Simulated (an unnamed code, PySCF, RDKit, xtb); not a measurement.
# Solving Si3H6F+, step by step

Given the formula Si3H6F+ (charge +1) and nothing else, which arrangement of the atoms is the most stable in the gas at 200 K, and what are its properties?

The funnel: GFN2-xTB relaxations, single points with a density functional, relaxations at r2SCAN-D4/def2-SVP, harmonic vibrations, and a last energy at a higher level. All values are calculated.

7 further runs of the same task are left out: 7 set aside as unsound or not needed.

## 1. Possible bonding patterns

A program enumerates the bonding patterns with one Lewis structure each (two rings at most, one unusual centre or charged pair), with their diastereomers. O–O, O–halogen and N–halogen bonds and N–N–N chains are not drawn. That gives 5 candidates.

| label | SMILES | spin |
| --- | --- | --- |
| c102 | F[SiH2][SiH2][SiH2+] | singlet |
| c232 | F[SiH2][SiH+][SiH3] | singlet |
| c378 | F[Si+]([SiH3])[SiH3] | singlet |
| c416 | F[SiH+][SiH2][SiH3] | singlet |
| c991 | F[Si@H]([SiH2+])[SiH3] | singlet |

Candidates are built by distance geometry, with a force field where one applies, in up to four conformers (letters a to d). 6 starts with atoms placed at random are added, to find patterns that the rules miss.

## 2. Cheap relaxation of all starts

All 14 starts are relaxed the same way. One of them, c491 (atoms placed at random), in full:

Input file start.xyz:

```xyz
10
c491
F     -0.960600    -0.627160     0.564000
Si     0.897010    -0.341510     1.030700
Si    -1.325070     1.530920    -0.293060
Si    -1.761590    -0.115400    -1.390120
H     -0.577960    -1.438070     1.290550
H     -0.560110    -0.145970    -2.194150
H     -1.525460     0.458970     0.649650
H     -0.406030    -1.160570    -2.096040
H      0.933030    -1.604170     0.745580
H     -0.089520     0.737630    -0.817910
```

Command:

```sh
$ xtb start.xyz --gfn 2 --opt --chrg 1
```

Output (excerpt; [...] marks lines left out):

```text
* xtb version 6.7.1
[...]
          :  # basis functions                  40          :
[...]
          :  # electrons                        24          :
[...]
          :  Hamiltonian                  GFN2-xTB          :
[...]
          :  net charge                          1          :
          :  unpaired electrons                  0          :
[...]
   *** convergence criteria satisfied after 21 iterations ***
[...]
   *** GEOMETRY OPTIMIZATION CONVERGED AFTER 56 ITERATIONS ***
[...]
   *** convergence criteria satisfied after 3 iterations ***
[...]
         ::                     SUMMARY                     ::
         :::::::::::::::::::::::::::::::::::::::::::::::::::::
         :: total energy             -12.442578670654 Eh    ::
         :: gradient norm              0.000566822404 Eh/a0 ::
         :: HOMO-LUMO gap              1.465249947730 eV    ::
         ::.................................................::
         :: SCC energy               -12.504812555929 Eh    ::
         :: -> isotropic ES            0.094642733072 Eh    ::
         :: -> anisotropic ES         -0.010957018061 Eh    ::
         :: -> anisotropic XC         -0.031465193778 Eh    ::
         :: -> dispersion             -0.007657934087 Eh    ::
         :: repulsion energy           0.062233885276 Eh    ::
         :: add. restraining           0.000000000000 Eh    ::
         :: total charge               1.000000000000 e     ::
         :::::::::::::::::::::::::::::::::::::::::::::::::::::
[...]
        12        2.0000           -0.4905779             -13.3493 (HOMO)
        13                         -0.4367309             -11.8841 (LUMO)
[...]
          | TOTAL ENERGY              -12.442578670654 Eh   |
          | GRADIENT NORM               0.000566822404 Eh/α |
          | HOMO-LUMO GAP               1.465249947730 eV   |
           -------------------------------------------------
[...]
```

## 3. What the search left

14 of the 14 relaxations converged. 14 distinct structures remain:

| label | start | SMILES after | spin | energy (kcal/mol) | note |
| --- | --- | --- | --- | --- | --- |
| c378a | drawn | F[Si+]([SiH3])[SiH3] | singlet | 0.0 |  |
| c232b | drawn | F[SiH2][SiH+][SiH3] | singlet | 1.5 |  |
| c232a | drawn | F[SiH2][SiH+][SiH3] | singlet | 1.7 |  |
| c102a | drawn | F[SiH2][SiH2][SiH2+] | singlet | 3.3 |  |
| c416b | drawn | F[SiH+][SiH2][SiH3] | singlet | 6.2 |  |
| c991a | drawn | F[Si@H]([SiH2+])[SiH3] | singlet | 6.7 |  |
| c102b | drawn | F[SiH2][SiH2][SiH2+] | singlet | 7.0 |  |
| c975 | random | [F][SiH3].[SiH][SiH2] ‡ | singlet | 7.2 | fell apart |
| c416a | drawn | F[SiH+][SiH2][SiH3] | singlet | 7.3 |  |
| c720 | random | [FH].[Si][SiH2][SiH3] ‡ | singlet | 71.2 | fell apart |
| c612 | random | [FH].[SiH4].[Si][SiH] ‡ | singlet | 71.3 | fell apart |
| c674 | random | [FH].[SiH][SiH2][SiH2] ‡ | singlet | 71.9 | fell apart |
| c491 | random | [FH].[SiH2].[SiH][SiH2] ‡ | singlet | 101.1 | fell apart |
| c395 | random | [FH].[SiH].[SiH][SiH3] ‡ | singlet | 110.4 | fell apart |

‡ marks the bonded skeleton alone, with all bonds drawn single: no Lewis structure was assigned that passes a check against the bond lengths.

## 4. Second filter: single points

A choice of the minima (the low ones first, few conformers of a pattern, up to a cap) and the lowest that fell apart get a single point at r2SCAN-D4/def2-SVP on the tight-binding geometry, and one at HF/STO-3G for comparison. The lowest singlets are also tried as triplets at the same geometry (label ending in t). The first, c378a:

Input file input.yaml:

```yaml
crystal:
  periodic: [false, false, false]
  atoms:
    - {symbol: F, position_ang: [-1.140942, -0.127998, 1.506816]}
    - {symbol: Si, position_ang: [-1.590739, -0.327895, -0.022777]}
    - {symbol: Si, position_ang: [-3.849031, -1.046387, 0.293249]}
    - {symbol: Si, position_ang: [0.434153, 0.272355, -1.141222]}
    - {symbol: H, position_ang: [-3.809593, -2.509745, 0.188034]}
    - {symbol: H, position_ang: [-4.613372, -0.426731, -0.793887]}
    - {symbol: H, position_ang: [-4.269423, -0.580594, 1.619312]}
    - {symbol: H, position_ang: [0.016256, 0.996873, -2.345809]}
    - {symbol: H, position_ang: [1.209707, 1.108954, -0.219209]}
    - {symbol: H, position_ang: [1.097915, -0.999151, -1.452605]}
basis:
  gaussian: {orbitals: def2-SVP}
total_charge: 1
hamiltonian: {xc: {name: r2SCAN}, dispersion: d4}
scf: {lower_state_search: "off"}
output: {orbitals: {seedname: orbitals}}
```

Command:

```sh
$ dft run input.yaml --threads 2 --pin off --max-ram 4350MiB --events-out events.jsonl --progress --plain --runs-dir runs
```

Output (excerpt; [...] marks lines left out):

```text
Warning: RAYON_NUM_THREADS=2 ignored (pool sized by the plan → 2); use --threads N
Functional definition: r2SCAN
  name "r2SCAN"
[...]
1084 factors; their error is unknown
[...]
mean field -26426.83095414 eV, -971.1681248153 hartree, gradient 2.6e-6 eV, S^2 0.000000; 0 other end points of the search recorded, 0 dependent functions left out
reference -26426.83096567 eV, -971.1681252390 hartree; 28, 28 occupied and 70, 70 virtual orbitals, 1084 factors
Total energy: -26426.87723938 eV, -971.1698257664 hartree
Checks for a lower state left out: stability, starts, cluster_reference, orbital_swaps, neighbouring_geometries, increment
```

It took 2 s on 2 threads of AMD EPYC 7R43 (Zen 3), shared host; peak memory 0.13 GiB.

Relative energies in kcal/mol, each column from its lowest structure that stays in one piece:

| label | SMILES | spin | GFN2-xTB | HF/STO-3G | r2SCAN-D4/def2-SVP |
| --- | --- | --- | --- | --- | --- |
| c378a | F[Si+]([SiH3])[SiH3] | singlet | 0.0 | 0.0 | 0.0 |
| c416b | F[SiH+][SiH2][SiH3] | singlet | 6.2 | 9.1 | 4.1 |
| c102a | F[SiH2][SiH2][SiH2+] | singlet | 3.3 | 12.9 | 5.1 |
| c416a | F[SiH+][SiH2][SiH3] | singlet | 7.3 | 11.2 | 5.5 |
| c232a | F[SiH2][SiH+][SiH3] | singlet | 1.7 | 12.0 | 7.6 |
| c232b | F[SiH2][SiH+][SiH3] | singlet | 1.5 | 11.9 | 8.3 |
| c102b | F[SiH2][SiH2][SiH2+] | singlet | 7.0 | 16.4 | 9.7 |
| c991a | F[Si@H]([SiH2+])[SiH3] | singlet | 6.7 | 20.5 | 15.6 |
| c975 | [F][SiH3].[SiH][SiH2] ‡ | singlet | 7.2 | 68.0 | 51.3 |
| c378at | F[Si+]([SiH3])[SiH3] | triplet | – | – | 61.5 |
| c102at | F[SiH2][SiH2][SiH2+] | triplet | – | – | 69.2 |
| c416bt | F[SiH+][SiH2][SiH3] | triplet | – | – | 82.9 |

‡ marks the bonded skeleton alone, with all bonds drawn single: no Lewis structure was assigned that passes a check against the bond lengths.

## 5. Third filter: density-functional geometries

6 candidates are relaxed at r2SCAN-D4/def2-SVP (chosen among the lowest in one piece). The first, c378a:

Changes to input.yaml since step 4:

```diff
@@ -14,6 +14,11 @@
 basis:
-  gaussian: {orbitals: def2-SVP}
+  gaussian:
+    orbitals: def2-SVP
+relax:
+  f_tol: 0.003
+hamiltonian:
+  xc: r2scan
+  dispersion: d4
 total_charge: 1
-hamiltonian: {xc: {name: r2SCAN}, dispersion: d4}
-scf: {lower_state_search: "off"}
-output: {orbitals: {seedname: orbitals}}
+scf:
+  lower_state_search: off
```

Command:

```sh
$ dft run input.yaml --threads 2 --pin off --max-ram 4350MiB --events-out events.jsonl --progress --plain --runs-dir runs
```

Output:

```text
Warning: RAYON_NUM_THREADS=2 ignored (pool sized by the plan → 2); use --threads N
The last accepted step is kept in runs//last_step.txt (removed where the run ends without a failure and the disk answers)
[... 2 set-up lines as earlier in the session ...]
  parameter k0 = 0.174
  parameter k1 = 0.065
  parameter a1 = 4.9479
  exchange = r2scan_x(k0 = k0, k1 = k1, a1 = a1)
  correlation = r2scan_c
these checks for a lower state are left out or cut short: stability, starts, cluster_reference, orbital_swaps, neighbouring_geometries, increment
1084 factors; their error is unknown
mean field evaluation 1: about -26420.4193 eV, gradient 6.0e1 eV
mean field evaluation 2: about -26347.9161 eV, gradient 1.9e2 eV
mean field evaluation 4: about -26426.8171 eV, gradient 5.8e0 eV
mean field evaluation 8: about -26426.8309 eV, gradient 1.4e-1 eV
mean field evaluation 16: about -26426.8310 eV, gradient 3.3e-6 eV
mean field -26426.83095408 eV, -971.1681248131 hartree, gradient 3.3e-6 eV, S^2 0.000000; 0 other end points of the search recorded, 0 dependent functions left out
the calculation of the forces begins
reference -26426.83096561 eV, -971.1681252368 hartree; 28, 28 occupied and 70, 70 virtual orbitals, 1084 factors
relax step   1: F+E_penalty+E_count = -26426.87722779 eV  Δ(F+E_penalty+E_count) = +0.000e0 eV  max|allowed force component| = 5.791e-1 eV/Å  Δτ_max = 0.0000 Å  (15 SCF iters, accepted)
these checks for a lower state are left out or cut short: stability, starts, cluster_reference, orbital_swaps, neighbouring_geometries, increment
1084 factors; their error is unknown
mean field -26426.97971545 eV, -971.1735916926 hartree, gradient 1.9e-6 eV, S^2 0.000000; 0 other end points of the search recorded, 0 dependent functions left out
the calculation of the forces begins
reference -26426.97972691 eV, -971.1735921136 hartree; 28, 28 occupied and 70, 70 virtual orbitals, 1084 factors
relax step   2: F+E_penalty+E_count = -26427.02608718 eV  Δ(F+E_penalty+E_count) = -1.489e-1 eV  max|allowed force component| = 3.325e-1 eV/Å  Δτ_max = 0.1910 Å  (18 SCF iters, accepted)
these checks for a lower state are left out or cut short: stability, starts, cluster_reference, orbital_swaps, neighbouring_geometries, increment
1084 factors; their error is unknown
mean field -26427.00954134 eV, -971.1746877738 hartree, gradient 8.1e-7 eV, S^2 0.000000; 0 other end points of the search recorded, 0 dependent functions left out
the calculation of the forces begins
reference -26427.00955277 eV, -971.1746881938 hartree; 28, 28 occupied and 70, 70 virtual orbitals, 1084 factors
relax step   3: F+E_penalty+E_count = -26427.05614416 eV  Δ(F+E_penalty+E_count) = -3.006e-2 eV  max|allowed force component| = 1.120e-1 eV/Å  Δτ_max = 0.0604 Å  (19 SCF iters, accepted)
[... from here on, the SCF cycles and remarks between the steps are left out ...]
relax step   4: F+E_penalty+E_count = -26427.07584228 eV  Δ(F+E_penalty+E_count) = -1.970e-2 eV  max|allowed force component| = 1.311e-1 eV/Å  Δτ_max = 0.1102 Å  (18 SCF iters, accepted)
relax step   5: F+E_penalty+E_count = -26427.09098564 eV  Δ(F+E_penalty+E_count) = -1.514e-2 eV  max|allowed force component| = 4.411e-1 eV/Å  Δτ_max = 0.1950 Å  (19 SCF iters, accepted)
relax step   6: F+E_penalty+E_count = -26427.09859960 eV  Δ(F+E_penalty+E_count) = -7.614e-3 eV  max|allowed force component| = 8.237e-2 eV/Å  Δτ_max = 0.0673 Å  (19 SCF iters, accepted)
relax step   7: F+E_penalty+E_count = -26427.10038396 eV  Δ(F+E_penalty+E_count) = -1.784e-3 eV  max|allowed force component| = 1.784e-2 eV/Å  Δτ_max = 0.0419 Å  (19 SCF iters, accepted)
relax step   8: F+E_penalty+E_count = -26427.10089372 eV  Δ(F+E_penalty+E_count) = -5.098e-4 eV  max|allowed force component| = 3.632e-2 eV/Å  Δτ_max = 0.0565 Å  (19 SCF iters, accepted)
relax step   9: F+E_penalty+E_count = -26427.10002835 eV  Δ(F+E_penalty+E_count) = +8.654e-4 eV  max|allowed force component| = 9.523e-2 eV/Å  Δτ_max = 0.0370 Å  (19 SCF iters, rejected (line search))
relax step  10: F+E_penalty+E_count = -26427.10126218 eV  Δ(F+E_penalty+E_count) = -3.685e-4 eV  max|allowed force component| = 6.941e-3 eV/Å  Δτ_max = 0.0185 Å  (20 SCF iters, accepted)
relax step  11: F+E_penalty+E_count = -26427.10141628 eV  Δ(F+E_penalty+E_count) = -1.541e-4 eV  max|allowed force component| = 8.228e-3 eV/Å  Δτ_max = 0.0224 Å  (20 SCF iters, accepted)
relax step  12: F+E_penalty+E_count = -26427.10185771 eV  Δ(F+E_penalty+E_count) = -4.414e-4 eV  max|allowed force component| = 7.436e-2 eV/Å  Δτ_max = 0.1303 Å  (18 SCF iters, accepted)
relax step  13: F+E_penalty+E_count = -26427.10199784 eV  Δ(F+E_penalty+E_count) = -1.401e-4 eV  max|allowed force component| = 9.516e-2 eV/Å  Δτ_max = 0.0091 Å  (20 SCF iters, accepted)
relax step  14: F+E_penalty+E_count = -26427.10226597 eV  Δ(F+E_penalty+E_count) = -2.681e-4 eV  max|allowed force component| = 1.979e-3 eV/Å  Δτ_max = 0.0184 Å  (20 SCF iters, accepted)
relax step  15: F+E_penalty+E_count = -26427.10256223 eV  Δ(F+E_penalty+E_count) = -2.963e-4 eV  max|allowed force component| = 1.994e-2 eV/Å  Δτ_max = 0.0832 Å  (19 SCF iters, accepted)
relax step  16: F+E_penalty+E_count = -26427.10259741 eV  Δ(F+E_penalty+E_count) = -3.518e-5 eV  max|allowed force component| = 5.022e-2 eV/Å  Δτ_max = 0.1054 Å  (18 SCF iters, accepted)
relax step  17: F+E_penalty+E_count = -26427.10279551 eV  Δ(F+E_penalty+E_count) = -1.981e-4 eV  max|allowed force component| = 2.329e-2 eV/Å  Δτ_max = 0.0254 Å  (20 SCF iters, accepted)
relax step  18: F+E_penalty+E_count = -26427.10288255 eV  Δ(F+E_penalty+E_count) = -8.704e-5 eV  max|allowed force component| = 2.659e-2 eV/Å  Δτ_max = 0.0197 Å  (20 SCF iters, accepted)
relax step  19: F+E_penalty+E_count = -26427.10274822 eV  Δ(F+E_penalty+E_count) = +1.343e-4 eV  max|allowed force component| = 5.510e-2 eV/Å  Δτ_max = 0.0592 Å  (19 SCF iters, rejected (line search))
relax step  20: F+E_penalty+E_count = -26427.10294926 eV  Δ(F+E_penalty+E_count) = -6.671e-5 eV  max|allowed force component| = 1.667e-2 eV/Å  Δτ_max = 0.0289 Å  (20 SCF iters, accepted)
relax step  21: F+E_penalty+E_count = -26427.10298371 eV  Δ(F+E_penalty+E_count) = -3.445e-5 eV  max|allowed force component| = 1.391e-2 eV/Å  Δτ_max = 0.0582 Å  (19 SCF iters, accepted)
relax step  22: F+E_penalty+E_count = -26427.10300856 eV  Δ(F+E_penalty+E_count) = -2.485e-5 eV  max|allowed force component| = 6.349e-3 eV/Å  Δτ_max = 0.0016 Å  (12 SCF iters, accepted)
relax step  23: F+E_penalty+E_count = -26427.10302101 eV  Δ(F+E_penalty+E_count) = -1.246e-5 eV  max|allowed force component| = 4.662e-3 eV/Å  Δτ_max = 0.0030 Å  (12 SCF iters, accepted)
relax step  24: F+E_penalty+E_count = -26427.10302359 eV  Δ(F+E_penalty+E_count) = -2.580e-6 eV  max|allowed force component| = 7.285e-4 eV/Å  Δτ_max = 0.0018 Å  (12 SCF iters, accepted)
relax step  25: F+E_penalty+E_count = -26427.10302708 eV  Δ(F+E_penalty+E_count) = -3.486e-6 eV  max|allowed force component| = 4.999e-3 eV/Å  Δτ_max = 0.0127 Å  (20 SCF iters, accepted)
relax step  26: F+E_penalty+E_count = -26427.10302936 eV  Δ(F+E_penalty+E_count) = -2.281e-6 eV  max|allowed force component| = 3.896e-3 eV/Å  Δτ_max = 0.0076 Å  (13 SCF iters, accepted)
these checks for a lower state are left out or cut short: stability, starts, cluster_reference, orbital_swaps, neighbouring_geometries, increment
1084 factors; their error is unknown
mean field evaluation 192: about -26427.0559 eV, gradient 4.2e-4 eV
mean field -26427.05593984 eV, -971.1763928874 hartree, gradient 1.2e-6 eV, S^2 0.000000; 0 other end points of the search recorded, 0 dependent functions left out
the calculation of the forces begins
reference -26427.05595138 eV, -971.1763933114 hartree; 28, 28 occupied and 70, 70 virtual orbitals, 1084 factors
relax step  27: F+E_penalty+E_count = -26427.10303036 eV  Δ(F+E_penalty+E_count) = -9.992e-7 eV  max|allowed force component| = 7.699e-4 eV/Å  Δτ_max = 0.0070 Å  (13 SCF iters, accepted)
Total energy: -26427.10304190 eV, -971.1781238560 hartree
Atom 0 at    -0.826597    -1.000804     1.640086 Å, force    -0.000340     0.000288    -0.000770 eV/Å
Atom 1 at    -1.442907    -0.524406     0.238404 Å, force     0.000301    -0.000262     0.000679 eV/Å
Atom 2 at    -3.784022    -0.911818     0.215486 Å, force    -0.000348    -0.000113     0.000125 eV/Å
Atom 3 at     0.279967     0.339300    -1.146208 Å, force     0.000331     0.000105    -0.000093 eV/Å
Atom 4 at    -3.874828    -2.382871     0.426661 Å, force     0.000088     0.000196    -0.000168 eV/Å
Atom 5 at    -4.275331    -0.442671    -1.103847 Å, force     0.000205    -0.000095     0.000296 eV/Å
Atom 6 at    -4.260808    -0.113314     1.378108 Å, force     0.000163     0.000024    -0.000242 eV/Å
Atom 7 at    -0.368742     0.758039    -2.413469 Å, force     0.000052    -0.000111     0.000312 eV/Å
Atom 8 at     0.829727     1.455747    -0.328915 Å, force    -0.000232    -0.000107    -0.000096 eV/Å
Atom 9 at     1.208473    -0.817523    -1.274403 Å, force    -0.000221     0.000073    -0.000043 eV/Å
Dipole moment:    -0.164492     0.127259    -0.374015 e Å
Checks for a lower state left out: stability, starts, cluster_reference, orbital_swaps, neighbouring_geometries, increment
```

Run time: 68 s. Hardware: 2 threads of AMD EPYC 7R43 (Zen 3), shared host; peak memory 0.14 GiB.

Energy change by step (eV): 0.0000, -0.1489, -0.1789, -0.1986, -0.2138, -0.2214, -0.2232, -0.2237, -0.2228, -0.2240, -0.2242, -0.2246, -0.2248, -0.2250, -0.2253, -0.2254, -0.2256, -0.2257, -0.2255, -0.2257, -0.2258, -0.2258, -0.2258, -0.2258, -0.2258, -0.2258, -0.2258.

After the run. Bond lengths: F1–Si2 1.604 Å, Si2–Si3 2.373 Å, Si2–Si4 2.373 Å, Si3–H5 1.489 Å, Si3–H6 1.484 Å, Si3–H7 1.489 Å, Si4–H8 1.484 Å, Si4–H9 1.489 Å, Si4–H10 1.489 Å. Some angles: F1–Si2–Si3 109.8°, F1–Si2–Si4 109.8°, Si3–Si2–Si4 140.4°, Si2–Si3–H5 102.7°, Si2–Si3–H6 106.5°, Si2–Si3–H7 102.8°, Si2–Si4–H8 106.5°, Si2–Si4–H9 102.8°, Si2–Si4–H10 102.7°, H5–Si3–H6 114.7°.

[end of part 1 of 3]
